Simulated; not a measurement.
# Mn3WO6: the cost of one run

Computed with an electronic-structure code (DFT r²SCAN, scalar-relativistic, plane waves, PAW, unless a step's input says otherwise).

### 1 The system as given

Symmetry: R3, No. 146, trigonal system. Conventional cell: a = 5.309 Å, b = 5.309 Å, c = 13.985 Å, α = 90.00°, β = 90.00°, γ = 120.00°. Mn (site symmetry 3) is surrounded by 6 O at 2.07 to 2.27 Å. Around Mn (site symmetry 3) lie 3 O at 2.06 Å. Mn (site symmetry 3) is surrounded by 6 O at 2.12 to 2.25 Å. W (site symmetry 3) has 6 O at 1.88 to 2.00 Å as nearest neighbours. O (site symmetry 1) has 1 W at 2.00 Å and 3 Mn at 2.06 to 2.25 Å as nearest neighbours. Around O (site symmetry 1) lie 1 W at 1.88 Å and 2 Mn at 2.12 to 2.27 Å.

Structure file:

```
Mn W O
1.0
     2.65455    1.53260    4.66182
    -2.65455    1.53260    4.66182
     0.00000   -3.06521    4.66182
Mn W O
3 1 6
Cartesian
  0.0000 0.0000 4.9962
  0.0000 0.0000 1.8384
  0.0000 0.0000 8.9198
  0.0000 0.0000 11.8972
  1.1455 -1.4558 5.9290
  -1.8336 -0.2641 5.9290
  0.6880 1.7200 5.9290
  1.9767 -0.0417 8.1628
  -1.0245 -1.6911 8.1628
  -0.9523 1.7327 8.1628
```

An earlier run at r²SCAN left this cell at 11.380 Å³/atom and 0.02 GPa (6×6×6 mesh).

### 2 Antiferromagnetic, propagation vector (0, 0, 3/2)

File input.yaml:

```yaml
crystal:
  lattice:
    - [2.6545465922, -1.5326031863, 9.3236350617]
    - [0.0, 3.0652063825, 9.3236350601]
    - [-2.6545465922, -1.5326031863, 9.3236350617]
  atoms:
    - { symbol: Mn, position: [0.1786227552, 0.1786227552, 0.1786227552], spin: 5.0 }
    - { symbol: Mn, position: [0.0657256889, 0.0657256889, 0.0657256889], spin: 5.0 }
    - { symbol: Mn, position: [0.3188955451, 0.3188955451, 0.3188955451], spin: 5.0 }
    - { symbol: W, position: [0.4253409732, 0.4253409732, 0.4253409732] }
    - { symbol: O, position: [0.5860575572, -0.1046636953, 0.1545207495] }
    - { symbol: O, position: [-0.1046636953, 0.1545207495, 0.5860575572] }
    - { symbol: O, position: [0.1545207495, 0.5860575572, -0.1046636953] }
    - { symbol: O, position: [0.6686947043, 0.2827679568, -0.0759627349] }
    - { symbol: O, position: [0.2827679568, -0.0759627349, 0.6686947043] }
    - { symbol: O, position: [-0.0759627349, 0.6686947043, 0.2827679568] }
    - { symbol: Mn, position: [0.6786227552, 0.6786227552, 0.6786227552], spin: -5.0 }
    - { symbol: Mn, position: [0.5657256889, 0.5657256889, 0.5657256889], spin: -5.0 }
    - { symbol: Mn, position: [0.8188955451, 0.8188955451, 0.8188955451], spin: -5.0 }
    - { symbol: W, position: [0.9253409732, 0.9253409732, 0.9253409732] }
    - { symbol: O, position: [1.0860575572, 0.3953363047, 0.6545207495] }
    - { symbol: O, position: [0.3953363047, 0.6545207495, 1.0860575572] }
    - { symbol: O, position: [0.6545207495, 1.0860575572, 0.3953363047] }
    - { symbol: O, position: [1.1686947043, 0.7827679568, 0.4240372651] }
    - { symbol: O, position: [0.7827679568, 0.4240372651, 1.1686947043] }
    - { symbol: O, position: [0.4240372651, 1.1686947043, 0.7827679568] }
basis:
  ecutwfc: 500
  ecutrho_ratio: 4
kpoints:
  mp_grid: { grid: [4, 4, 4] }
hamiltonian:
  xc: r2scan
scf:
  occupations: { method: gaussian, width: 0.05 }
  lower_state_search: "off"
output:
  forces: true
  stress: true
  eigenvalues: true
  populations: true
magnetization:
  spin_polarized: true
```

Run with:

```console
$ dft run input.yaml --threads 8 --pin off --max-ram 22528MiB --backend cpu --events-out ev --progress --plain --runs-dir out
```

Q: Estimate wall time and peak memory on 8 threads of Arm Neoverse V1, shared host.

About 32 s, with a peak of 2.4 GiB.
